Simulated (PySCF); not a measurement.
# PbN⁻: basis, grid and Hamiltonian

The method stays; parts of the set-up, such as the basis or the Hamiltonian, are changed.

Program: PySCF 2.14.0. Level of theory: each script names its method and basis. These are calculated values, not measurements.

5 further runs of the same task are left out: 2 for a known fault of the program, 3 that didn't finish.

### Step 1. Starting geometry

PbN⁻: 2 atoms, charge -1, spin multiplicity 1.

Bond lengths: Pb1–N2 2.150 Å.

### Step 2. The base run

input.py reads:

```python
from pyscf import gto, scf, mp

mol = gto.M(
    atom='Pb 0 0 0; N 0 0 2.15',
    basis='x2c-svpall',
    charge=-1,
    spin=0,
    verbose=4,
)
mf = scf.RHF(mol)
mf = mf.sfx2c1e()
mf.kernel()
mp.MP2(mf, frozen=35).kernel()
mf.dip_moment()
print('orbital energies (hartree):', mf.mo_energy[..., max(0, mol.nelec[1]-3):mol.nelec[0]+3].round(4))
```

Launch:

```
> OMP_NUM_THREADS=1 python input.py
```

Its log is not repeated here.

Base result: E(SCF) = -20937.213074 Eh, 12 cycles, E(MP2) − E(SCF) = -0.61608 Eh.

The bond length is a typed value, not an optimised one. The dipole of an ion depends on the origin.

### Step 3. Jorge-dzp-dkh

Variant 1 changes basis set: x2c-svpall → jorge-dzp-dkh.

Edit input.py of step 2 so:

```diff
@@ -4,3 +4,3 @@
     atom='Pb 0 0 0; N 0 0 2.15',
-    basis='x2c-svpall',
+    basis='jorge-dzp-dkh',
     charge=-1,
```

Launch:

```
> OMP_NUM_THREADS=1 python input.py
```

The log of the run, shortened:

```text
[lines on the frontier levels of each cycle are left out]
PySCF version 2.14.0

[INPUT] verbose = 4
[INPUT] num. atoms = 2
[INPUT] num. electrons = 90
[INPUT] charge = -1
[INPUT] spin (= nelec alpha-beta = 2S) = 0
[INPUT] symmetry False subgroup None
[INPUT] Mole.unit = angstrom
[INPUT] Symbol           X                Y                Z      unit          X                Y                Z       unit  Magmom
[INPUT]  1 Pb     0.000000000000   0.000000000000   0.000000000000 AA    0.000000000000   0.000000000000   0.000000000000 Bohr   0.0
[INPUT]  2 N      0.000000000000   0.000000000000   2.150000000000 AA    0.000000000000   0.000000000000   4.062911167815 Bohr   0.0

nuclear repulsion = 141.278008868874
number of shells = 28
number of NR pGTOs = 176
number of NR cGTOs = 78
basis = jorge-dzp-dkh
ecp = {}

******** <class 'pyscf.x2c.sfx2c1e.sfX2C1eRHF'> ********
method = sfX2C1eRHF
initial guess = minao
damping factor = 0
level_shift factor = 0
DIIS = <class 'pyscf.scf.diis.CDIIS'>
diis_start_cycle = 1
diis_space = 8
diis_damp = 0
SCF conv_tol = 1e-09
SCF conv_tol_grad = None
SCF max_cycles = 50
direct_scf = True
direct_scf_tol = 1e-13

******** <class 'pyscf.x2c.sfx2c1e.SpinFreeX2CHelper'> ********
approx = 1e
xuncontract = 1
Set gradient conv threshold to 3.16228e-05
Initial guess from minao.
init E= -20919.1185640111
cycle= 1 E= -20924.7918947814  delta_E= -5.67  |g|= 0.942  |ddm|= 1.87
cycle= 2 E= -20923.7319288381  delta_E= 1.06  |g|= 1.89  |ddm|= 2.92
cycle= 3 E= -20925.0356973236  delta_E= -1.3  |g|= 0.206  |ddm|= 2.58
cycle= 4 E= -20925.0483802441  delta_E= -0.0127  |g|= 0.0422  |ddm|= 0.211
cycle= 5 E= -20925.0491903058  delta_E= -0.00081  |g|= 0.0333  |ddm|= 0.121
cycle= 6 E= -20925.0496672692  delta_E= -0.000477  |g|= 0.0283  |ddm|= 0.0669
cycle= 7 E= -20925.0502817296  delta_E= -0.000614  |g|= 0.00545  |ddm|= 0.112
cycle= 8 E= -20925.0503478212  delta_E= -6.61e-05  |g|= 0.0013  |ddm|= 0.0432
cycle= 9 E= -20925.0503512539  delta_E= -3.43e-06  |g|= 0.000365  |ddm|= 0.0101
cycle= 10 E= -20925.0503513738  delta_E= -1.2e-07  |g|= 0.000177  |ddm|= 0.00161
cycle= 11 E= -20925.0503513883  delta_E= -1.45e-08  |g|= 1.18e-05  |ddm|= 0.00062
cycle= 12 E= -20925.0503513884  delta_E= -5.09e-11  |g|= 1.35e-06  |ddm|= 2.77e-05
Extra cycle  E= -20925.0503513884  delta_E=    0  |g|= 1.03e-06  |ddm|= 7.13e-06
converged SCF energy = -20925.0503513884

******** <class 'pyscf.mp.mp2.RMP2'> ********
nocc = 10, nmo = 43
frozen orbitals 35
E(RMP2) = -20925.6735417368  E_corr = -0.623190348389093
E(SCS-RMP2) = -20925.6172752349  E_corr = -0.566923846537385
E_corr(same-spin) = -0.208736044072531
E_corr(oppo-spin) = -0.414454304316562
Dipole moment(X, Y, Z, Debye):  0.00000,  0.00000, -6.92551
orbital energies (hartree): [-0.1144 -0.0588 -0.0588  0.236   0.236   0.3141]
```

It took 2.4 s on 1 thread of Arm Neoverse V1, shared host.

Outcome: E(SCF) = -20925.050351 Eh, 12 cycles, E(MP2) − E(SCF) = -0.62319 Eh.

### Step 4. Cartesian functions on

Variant 2 changes Cartesian functions: off → on.

Edit input.py of step 2 so:

```diff
@@ -7,2 +7,3 @@
     spin=0,
+    cart=True,
     verbose=4,
```

Launch:

```
> OMP_NUM_THREADS=1 python input.py
```

The log of the run, shortened:

```text
[lines on the frontier levels of each cycle are left out]
[... 9 set-up lines left out, the same as in an earlier log ...]
[INPUT] Cartesian GTO integrals (6d 10f)
[... 5 set-up lines left out, the same as in an earlier log ...]
number of shells = 7
number of NR pGTOs = 237
number of NR cGTOs = 87
basis = x2c-svpall
[... 22 set-up lines left out, the same as in an earlier log ...]
init E= -20936.5612465224
cycle= 1 E= -20936.993100905  delta_E= -0.432  |g|= 0.916  |ddm|= 2.01
cycle= 2 E= -20935.5370938974  delta_E= 1.46  |g|= 2.17  |ddm|= 4.18
cycle= 3 E= -20937.2761486283  delta_E= -1.74  |g|= 0.104  |ddm|= 3.47
cycle= 4 E= -20937.2805473654  delta_E= -0.0044  |g|= 0.0443  |ddm|= 0.231
cycle= 5 E= -20937.2810699112  delta_E= -0.000523  |g|= 0.0471  |ddm|= 0.0982
cycle= 6 E= -20937.2818242228  delta_E= -0.000754  |g|= 0.0311  |ddm|= 0.0858
cycle= 7 E= -20937.2823058179  delta_E= -0.000482  |g|= 0.0157  |ddm|= 0.0763
cycle= 8 E= -20937.2825217864  delta_E= -0.000216  |g|= 0.00295  |ddm|= 0.0685
cycle= 9 E= -20937.2825481692  delta_E= -2.64e-05  |g|= 0.000559  |ddm|= 0.0282
cycle= 10 E= -20937.2825493884  delta_E= -1.22e-06  |g|= 0.000138  |ddm|= 0.0071
cycle= 11 E= -20937.2825494021  delta_E= -1.37e-08  |g|= 1.15e-05  |ddm|= 0.000702
cycle= 12 E= -20937.2825494022  delta_E= -1.06e-10  |g|= 1.58e-06  |ddm|= 5.49e-05
Extra cycle  E= -20937.2825494022  delta_E= 7.28e-12  |g|= 1.16e-06  |ddm|= 8.09e-06
converged SCF energy = -20937.2825494022

******** <class 'pyscf.mp.mp2.RMP2'> ********
nocc = 10, nmo = 52
frozen orbitals 35
E(RMP2) = -20937.9092916992  E_corr = -0.626742296945491
E(SCS-RMP2) = -20937.8558211569  E_corr = -0.57327175464395
E_corr(same-spin) = -0.206329617335352
E_corr(oppo-spin) = -0.420412679610139
Dipole moment(X, Y, Z, Debye):  0.00000, -0.00000, -6.55501
orbital energies (hartree): [-0.1127 -0.0574 -0.0574  0.2434  0.2434  0.3248]
```

Run time: 5.2 s. Hardware: 1 thread of Arm Neoverse V1, shared host.

Outcome: E(SCF) = -20937.282549 Eh (-1.8905 eV from the base), 12 cycles, E(MP2) − E(SCF) = -0.62674 Eh.

### Step 5. Crenbl (core potential on, X2C off)

Variant 3 changes basis set: x2c-svpall → crenbl; core potential: off → on; spin-free X2C: on → off; frozen orbitals: 35 → none. The core potential changes with it: totals don't compare.

input.py reads:

```python
from pyscf import gto, scf, mp

mol = gto.M(
    atom='Pb 0 0 0; N 0 0 2.15',
    basis='crenbl',
    ecp={'Pb': 'crenbl', 'N': 'crenbl'},
    charge=-1,
    spin=0,
    verbose=4,
)
mf = scf.RHF(mol)
mf.kernel()
mp.MP2(mf).kernel()
mf.dip_moment()
print('orbital energies (hartree):', mf.mo_energy[..., max(0, mol.nelec[1]-3):mol.nelec[0]+3].round(4))
```

Launch:

```
> OMP_NUM_THREADS=1 python input.py
```

The log of the run, shortened:

```text
[lines on the frontier levels of each cycle are left out]
[... 4 set-up lines left out, the same as in an earlier log ...]
[INPUT] num. electrons = 20
[... 8 set-up lines left out, the same as in an earlier log ...]
nuclear repulsion = 17.229025471814
number of shells = 18
number of NR pGTOs = 48
number of NR cGTOs = 48
basis = crenbl
ecp = {'Pb': 'crenbl', 'N': 'crenbl'}
[... 1 set-up line left out, the same as in an earlier log ...]
******** <class 'pyscf.scf.hf.RHF'> ********
method = RHF
[... 14 set-up lines left out, the same as in an earlier log ...]
init E= -61.8746230828135
cycle= 1 E= -68.9112368592332  delta_E= -7.04  |g|= 1.29  |ddm|= 3.42
cycle= 2 E= -69.1283292958419  delta_E= -0.217  |g|= 0.813  |ddm|=  3.9
cycle= 3 E= -69.1737938665543  delta_E= -0.0455  |g|= 0.597  |ddm|= 1.21
cycle= 4 E= -69.2765310137927  delta_E= -0.103  |g|= 0.0458  |ddm|= 0.497
cycle= 5 E= -69.2774857340621  delta_E= -0.000955  |g|= 0.013  |ddm|= 0.0817
cycle= 6 E= -69.2775930889646  delta_E= -0.000107  |g|= 0.00504  |ddm|= 0.0272
cycle= 7 E= -69.2776260751558  delta_E= -3.3e-05  |g|= 0.00325  |ddm|= 0.0179
cycle= 8 E= -69.2776540699768  delta_E= -2.8e-05  |g|= 0.00166  |ddm|= 0.0257
cycle= 9 E= -69.2776590909355  delta_E= -5.02e-06  |g|= 0.000177  |ddm|= 0.0133
cycle= 10 E= -69.2776591580851  delta_E= -6.71e-08  |g|= 2.56e-05  |ddm|= 0.0015
cycle= 11 E= -69.2776591585304  delta_E= -4.45e-10  |g|= 3.08e-06  |ddm|= 7.66e-05
Extra cycle  E= -69.2776591585376  delta_E= -7.2e-12  |g|= 2.5e-06  |ddm|= 8.59e-06
converged SCF energy = -69.2776591585376

******** <class 'pyscf.mp.mp2.RMP2'> ********
nocc = 10, nmo = 48
E(RMP2) = -69.7505417425783  E_corr = -0.472882584040699
E(SCS-RMP2) = -69.7229282546274  E_corr = -0.445269096089773
E_corr(same-spin) = -0.140988467029691
E_corr(oppo-spin) = -0.331894117011008

WARN: System has nonzero charge -1; the dipole moment is origin-dependent.
Location of origin: [0. 0. 0.]

Dipole moment(X, Y, Z, Debye): -0.00000,  0.00000, -8.03272
orbital energies (hartree): [-0.1114 -0.0646 -0.0646  0.2198  0.2198  0.2886]
```

Wall time 0.88 s (1 thread of Arm Neoverse V1, shared host).

This run: E(SCF) = -69.277659 Eh, 11 cycles, E(MP2) − E(SCF) = -0.47288 Eh.

### Step 6. Lanl2dz (core potential on, X2C off)

Variant 4 changes basis set: x2c-svpall → lanl2dz; core potential: off → on; spin-free X2C: on → off; frozen orbitals: 35 → 1. The core potential changes with it: totals don't compare.

input.py reads:

```python
from pyscf import gto, scf, mp

mol = gto.M(
    atom='Pb 0 0 0; N 0 0 2.15',
    basis='lanl2dz',
    ecp={'Pb': 'lanl2dz'},
    charge=-1,
    spin=0,
    verbose=4,
)
mf = scf.RHF(mol)
mf.kernel()
mp.MP2(mf, frozen=1).kernel()
mf.dip_moment()
print('orbital energies (hartree):', mf.mo_energy[..., max(0, mol.nelec[1]-3):mol.nelec[0]+3].round(4))
```

Launch:

```
> OMP_NUM_THREADS=1 python input.py
```

The log of the run, shortened:

```text
[lines on the frontier levels of each cycle are left out]
[... 4 set-up lines left out, the same as in an earlier log ...]
[INPUT] num. electrons = 12
[... 8 set-up lines left out, the same as in an earlier log ...]
nuclear repulsion = 6.89161018872558
number of shells = 9
number of NR pGTOs = 37
number of NR cGTOs = 17
basis = lanl2dz
ecp = {'Pb': 'lanl2dz'}
[... 17 set-up lines left out, the same as in an earlier log ...]
init E= -54.4994205779892
cycle= 1 E= -57.1065610763037  delta_E= -2.61  |g|= 1.13  |ddm|= 2.65
cycle= 2 E= -55.3651032777827  delta_E= 1.74  |g|= 1.92  |ddm|= 3.56
cycle= 3 E= -57.5595699346539  delta_E= -2.19  |g|= 0.447  |ddm|= 3.11
cycle= 4 E= -57.6222866035909  delta_E= -0.0627  |g|=  0.2  |ddm|= 0.277
cycle= 5 E= -57.6365449676913  delta_E= -0.0143  |g|= 0.04  |ddm|= 0.167
cycle= 6 E= -57.6379420945618  delta_E= -0.0014  |g|= 0.0237  |ddm|= 0.0961
cycle= 7 E= -57.6382813611945  delta_E= -0.000339  |g|= 0.0304  |ddm|= 0.0658
cycle= 8 E= -57.638674529754  delta_E= -0.000393  |g|= 0.0133  |ddm|= 0.0558
cycle= 9 E= -57.6387543392425  delta_E= -7.98e-05  |g|= 0.00303  |ddm|= 0.0397
cycle= 10 E= -57.6387576321595  delta_E= -3.29e-06  |g|= 3.75e-05  |ddm|= 0.00548
cycle= 11 E= -57.6387576348994  delta_E= -2.74e-09  |g|= 6.55e-06  |ddm|= 0.000316
cycle= 12 E= -57.6387576349524  delta_E= -5.29e-11  |g|= 1.8e-06  |ddm|= 4.3e-05
Extra cycle  E= -57.6387576349493  delta_E= 3.08e-12  |g|= 4.12e-06  |ddm|= 4.63e-06
converged SCF energy = -57.6387576349493

******** <class 'pyscf.mp.mp2.RMP2'> ********
nocc = 5, nmo = 16
frozen orbitals 1
E(RMP2) = -57.9205995831362  E_corr = -0.281841948186886
E(SCS-RMP2) = -57.9055520987511  E_corr = -0.266794463801771
E_corr(same-spin) = -0.0824029315644144
E_corr(oppo-spin) = -0.199439016622472

WARN: System has nonzero charge -1; the dipole moment is origin-dependent.
Location of origin: [0. 0. 0.]

Dipole moment(X, Y, Z, Debye): -0.00000, -0.00000, -7.90010
orbital energies (hartree): [-0.1157 -0.0528 -0.0528  0.2354  0.2354  0.301 ]
```

Wall time 0.77 s (1 thread of Arm Neoverse V1, shared host).

Result: E(SCF) = -57.638758 Eh, 12 cycles, E(MP2) − E(SCF) = -0.28184 Eh.

### Step 7. Side by side

```tsv
run	E(SCF) (hartree)	from base (eV)	cycles	gap (eV)	functions	after the SCF
base	-20937.213074	0	12	8.19	76	MP2 correlation -16.764 eV, core frozen
jorge-dzp-dkh	-20925.050351	+330.9646	12	8.02	78	MP2 correlation -16.958 eV, core frozen
Cartesian functions on	-20937.282549	-1.8905	12	8.19	87	MP2 correlation -17.055 eV, core frozen
crenbl (core potential on, X2C off)	-69.277659	not comparable	11	7.74	48	MP2 correlation -12.868 eV
lanl2dz (core potential on, X2C off)	-57.638758	not comparable	12	7.84	17	MP2 correlation -7.669 eV, core frozen
```

Wall time on 1 thread of Arm Neoverse V1, shared host, start-up included: base 4.8 s; jorge-dzp-dkh 2.4 s; Cartesian functions on 5.2 s; crenbl (core potential on, X2C off) 0.88 s; lanl2dz (core potential on, X2C off) 0.77 s.

In words: Of the runs whose energies can be compared, “jorge-dzp-dkh” moves the SCF energy most (+330.965 eV). jorge-dzp-dkh (78 functions) gives an energy 330.96 eV higher than x2c-svpall (76); size alone doesn't order basis sets of different families.
